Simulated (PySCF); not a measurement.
# CsNa (NaCs): MP2/def2-TZVPPD (core potential)

Aim: the energy along one coordinate of CsNa (NaCs). The job is set up through a Python script.

The calculation is run with PySCF 2.14.0.

4 further runs of the same task are left out: 4 set aside as unsound or not needed.

**1. Starting point**

The species is CsNa (2 atoms), meant as a singlet with charge 0. SMILES: `[Na][Cs]`. The shape comes from GFN2-xTB, which is rough for such elements, and wasn't checked as a minimum.

Bond lengths: Na1–Cs2 3.386 Å.

**2. An energy scan at MP2/def2-TZVPPD (core potential)**

File run.py:

```python
import numpy
from pyscf import gto, scf, mp

system = gto.Mole()
system.atom = [
    ('Na', (0.000000, 0.000000, 0.000000)),
    ('Cs', (0.000000, 0.000000, 3.386320)),
]
system.verbose = 3
system.charge = 0
system.max_memory = 1860
system.basis = 'def2-tzvppd'
system.ecp = {'Cs': 'def2-svp'}
system.build()

x0 = system.atom_coords(unit='angstrom')
axis = x0[0] - x0[1]
r0 = numpy.linalg.norm(axis)
axis /= r0
dm = None
scan, good = [], []
for r in [2.71, 2.78, 2.9, 3.04, 3.2, 3.38, 3.58, 3.79, 4.01, 4.24, 4.49, 4.74]:
    xyz = x0.copy()
    xyz[[0]] += axis * (r - r0)
    system.set_geom_(xyz, unit='angstrom')
    mf = scf.RHF(system)
    mf.kernel(dm0=dm)
    dm = mf.make_rdm1()
    pt = mp.MP2(mf).run()
    e_final = pt.e_tot
    scan.append((r, e_final))
    good.append(mf.converged)
    print('r = %.3f A   E = %.8f Eh   converged: %s' % (r, e_final, good[-1]))

e0 = min(e for r, e in scan)
print('r (A)   E - Emin (kcal/mol)')
for r, e in scan:
    print('%6.3f %10.3f' % (r, (e - e0) * 627.5095))
```

Started as:

```bash
$ OMP_NUM_THREADS=1 python run.py
```

Log:

```text
converged SCF energy = -181.662428745787
E(RMP2) = -181.996656826019  E_corr = -0.334228080232563
E(SCS-RMP2) = -181.986046875784  E_corr = -0.323618129997664
r = 2.710 A   E = -181.99665683 Eh   converged: True
converged SCF energy = -181.667941486813
E(RMP2) = -182.001634114221  E_corr = -0.333692627407711
E(SCS-RMP2) = -181.991099418465  E_corr = -0.32315793165262
r = 2.780 A   E = -182.00163411 Eh   converged: True
converged SCF energy = -181.675988556689
E(RMP2) = -182.00876964025  E_corr = -0.332781083561412
E(SCS-RMP2) = -181.998369879013  E_corr = -0.322381322324207
r = 2.900 A   E = -182.00876964 Eh   converged: True
converged SCF energy = -181.683583370509
E(RMP2) = -182.015273126408  E_corr = -0.331689755899286
E(SCS-RMP2) = -182.00504321253  E_corr = -0.321459842021013
r = 3.040 A   E = -182.01527313 Eh   converged: True
converged SCF energy = -181.690374475402
E(RMP2) = -182.020766720497  E_corr = -0.330392245095155
E(SCS-RMP2) = -182.01074355478  E_corr = -0.320369079377838
r = 3.200 A   E = -182.02076672 Eh   converged: True
converged SCF energy = -181.696047746705
E(RMP2) = -182.024953302903  E_corr = -0.328905556197997
E(SCS-RMP2) = -182.015167047767  E_corr = -0.319119301061013
r = 3.380 A   E = -182.02495330 Eh   converged: True
converged SCF energy = -181.700347424147
E(RMP2) = -182.027644724172  E_corr = -0.327297300025134
E(SCS-RMP2) = -182.018111735595  E_corr = -0.317764311448147
r = 3.580 A   E = -182.02764472 Eh   converged: True
converged SCF energy = -181.703026834021
E(RMP2) = -182.028760275633  E_corr = -0.325733441611372
E(SCS-RMP2) = -182.01947023792  E_corr = -0.316443403898565
r = 3.790 A   E = -182.02876028 Eh   converged: True
converged SCF energy = -181.704250516446
E(RMP2) = -182.028528326882  E_corr = -0.324277810435798
E(SCS-RMP2) = -182.019462519088  E_corr = -0.315212002642034
r = 4.010 A   E = -182.02852833 Eh   converged: True
converged SCF energy = -181.704216554589
E(RMP2) = -182.027187259984  E_corr = -0.322970705395218
E(SCS-RMP2) = -182.018323679462  E_corr = -0.31410712487336
r = 4.240 A   E = -182.02718726 Eh   converged: True
converged SCF energy = -181.703076790415
E(RMP2) = -182.02487026509  E_corr = -0.321793474675304
E(SCS-RMP2) = -182.016194713353  E_corr = -0.313117922938207
r = 4.490 A   E = -182.02487027 Eh   converged: True
converged SCF energy = -181.701145248254
E(RMP2) = -182.022000615338  E_corr = -0.320855367083597
E(SCS-RMP2) = -182.013487464322  E_corr = -0.312342216067462
r = 4.740 A   E = -182.02200062 Eh   converged: True
r (A)   E - Emin (kcal/mol)
 2.710     20.145
 2.780     17.022
 2.900     12.544
 3.040      8.463
 3.200      5.016
 3.380      2.389
 3.580      0.700
 3.790      0.000
 4.010      0.146
 4.240      0.987
 4.490      2.441
 4.740      4.242
```

Run time: 7.8 s. Hardware: 1 thread of Intel Xeon Platinum 8488C (Sapphire Rapids), shared host; peak memory 0.2 GiB.

The scan, from its lowest point:

| Cs2–Na1 (Å) | energy (kJ/mol) |
| --- | --- |
| 2.710 | 84.3 |
| 2.780 | 71.2 |
| 2.900 | 52.5 |
| 3.040 | 35.4 |
| 3.200 | 21.0 |
| 3.380 | 10.0 |
| 3.580 | 2.9 |
| 3.790 | 0.0 |
| 4.010 | 0.6 |
| 4.240 | 4.1 |
| 4.490 | 10.2 |
| 4.740 | 17.7 |
